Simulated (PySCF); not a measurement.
# GeH2 (SMILES [GeH2]) at CCSDT/STO-6G

What is the vertical singlet–triplet gap of GeH2 at CCSDT/STO-6G? Input form: a Python script.

The results are computed with PySCF 2.14.0.

14 further runs of the same task are left out: 1 that didn't finish, 13 set aside as unsound or not needed.

### 1 Starting point

The species is GeH2 (3 atoms), meant as a singlet with charge 0. SMILES: `[GeH2]`. The shape is that of a PBE0-D4/def2-TZVP optimisation.

Bond lengths: Ge1–H2 1.595 Å, Ge1–H3 1.594 Å. Angles: H2–Ge1–H3 90.6°.

### 2 The energy at CCSDT/STO-6G

The input, calc.py:

```python
from pyscf import gto, cc

molecule = gto.M(
    atom=[
    ('Ge', (-0.570100, 0.405100, -0.263700)),
    ('H', (0.783000, 0.743600, 0.509000)),
    ('H', (-0.212900, -1.148700, -0.245300)),
],
    max_memory=1860,
    verbose=3,
    charge=0,
    basis='sto-6g',
)

hf = molecule.RHF()
hf.conv_tol = 1e-10
hf.kernel()
if not hf.converged:
    hf = hf.newton().run(hf.mo_coeff, hf.mo_occ)

mycc = cc.CCSDT(hf, frozen=9)
mycc.kernel()
etot = mycc.e_tot
print('Final energy', etot)
```

Run with:

```
$ OMP_NUM_THREADS=1 python calc.py
```

The log of the run:

```text
converged SCF energy = -2065.34710397921
_make_eris_incore_RCCSDT

WARN: A large `blksize` is being used, which may cause large memory consumption
      for storing contraction intermediates. If memory is sufficient, consider using
      `pyscf.cc.rccsdt_highm.RCCSDT` instead.

RCCSDT converged
E(RCCSDT) = -2065.400327373165   E_corr = -0.05322339395442437
E_corr(same-spin) = -0.00021397080805604
E_corr(oppo-spin) = -0.0530094231463683
Final energy -2065.4003273731646
```

Wall time 1.4 s (1 thread of Arm Neoverse V1, shared host); peak memory 0.12 GiB.

### 3 The triplet, same level

The input, job.py:

```python
from pyscf import gto, cc

mol = gto.M(
    atom='''
Ge    -1.077333     0.765528    -0.498321
H      1.479656     1.405200     0.961871
H     -0.402323    -2.170728    -0.463550
''',
    verbose=4,
    spin=2,
    basis='sto-6g',
    charge=0,
    max_memory=1860,
    unit='bohr',
)

mf = mol.UHF()
mf.conv_tol = 1e-10
mf.kernel()
if not mf.converged:
    mf = mf.newton().run(mf.mo_coeff, mf.mo_occ)

mycc = cc.CCSDT(mf, frozen=9)
mycc.kernel()
energy = mycc.e_tot
print('Final energy', energy)
```

Run with:

```
$ OMP_NUM_THREADS=1 python job.py
```

The log of the run:

```text
PySCF version 2.14.0

[INPUT] num. atoms = 3
[INPUT] num. electrons = 34
[INPUT] charge = 0
[INPUT] spin (= nelec alpha-beta = 2S) = 2
[INPUT] symmetry False subgroup None
[INPUT] Mole.unit = bohr
[INPUT] Symbol           X                Y                Z      unit          X                Y                Z       unit  Magmom
[INPUT]  1 Ge    -0.570100072172   0.405099971921  -0.263700116923 AA   -1.077333000000   0.765528000000  -0.498321000000 Bohr   0.0
[INPUT]  2 H      0.783000235201   0.743599816785   0.509000213045 AA    1.479656000000   1.405200000000   0.961871000000 Bohr   0.0
[INPUT]  3 H     -0.212900163029  -1.148699788706  -0.245300096122 AA   -0.402323000000  -2.170728000000  -0.463550000000 Bohr   0.0

nuclear repulsion = 21.4737011485089
number of shells = 10
number of NR pGTOs = 120
number of NR cGTOs = 20
basis = sto-6g
ecp = {}

[... 20 lines left out ...]
WARN: HOMO -0.245224102891368 >= LUMO -0.409361453385976
[... 46 lines left out ...]
converged SCF energy = -2065.31808570788  <S^2> = 2.0068252  2S+1 = 3.0045467
[... 17 lines left out ...]
WARN: A large `blksize_v_aaa` is being used, which may cause large memory consumption
[... 3 lines left out ...]
WARN: A large `blksize_v_aab` is being used, which may cause large memory consumption
[... 10 lines left out ...]
Init t2, MP2 energy = -0.0255469127754339
[... 16 lines left out ...]
UCCSDT converged
[... 3 lines left out ...]
Final energy -2065.3601925983994
```

It took 1.6 s on 1 thread of Arm Neoverse V1, shared host; peak memory 0.12 GiB.

### 4 What came out

Level: CCSDT/STO-6G, 9 core orbitals frozen.

| quantity | value |
| --- | --- |
| singlet: total energy | -2065.40033 Eh |
| singlet: dipole moment (Hartree–Fock density) | 0.31 D |
| singlet: HOMO energy (Hartree–Fock orbitals) | -6.28 eV |
| singlet: LUMO energy (Hartree–Fock orbitals) | 4.66 eV |
| singlet: HOMO–LUMO gap (Hartree–Fock orbitals) | 10.93 eV |
| singlet: correlation energy (9 core orbitals frozen) | -53.2 mEh |
| singlet: T1 diagnostic | 0.006 |
| triplet: total energy | -2065.36019 Eh |
| triplet: dipole moment (Hartree–Fock density) | 1.57 D |
| triplet: HOMO energy (Hartree–Fock orbitals) (highest over α and β) | -5.55 eV |
| triplet: LUMO energy (Hartree–Fock orbitals) (lowest over α and β) | 3.89 eV |
| triplet: correlation energy (9 core orbitals frozen) | -42.1 mEh |
| triplet: ⟨S²⟩ of the reference determinant | 2.007 |
| triplet: T1 diagnostic | 0.005 |
| vertical energy of the triplet above the singlet | 1.092 eV |

What this shows: At this shape the triplet lies 1.09 eV (105 kJ/mol) above the singlet. In a minimal basis such a difference can be off by several eV, whatever the method. Mulliken charges (singlet) of the mean-field density run from -0.19 on H2 to +0.38 on Ge1; they depend strongly on the basis.
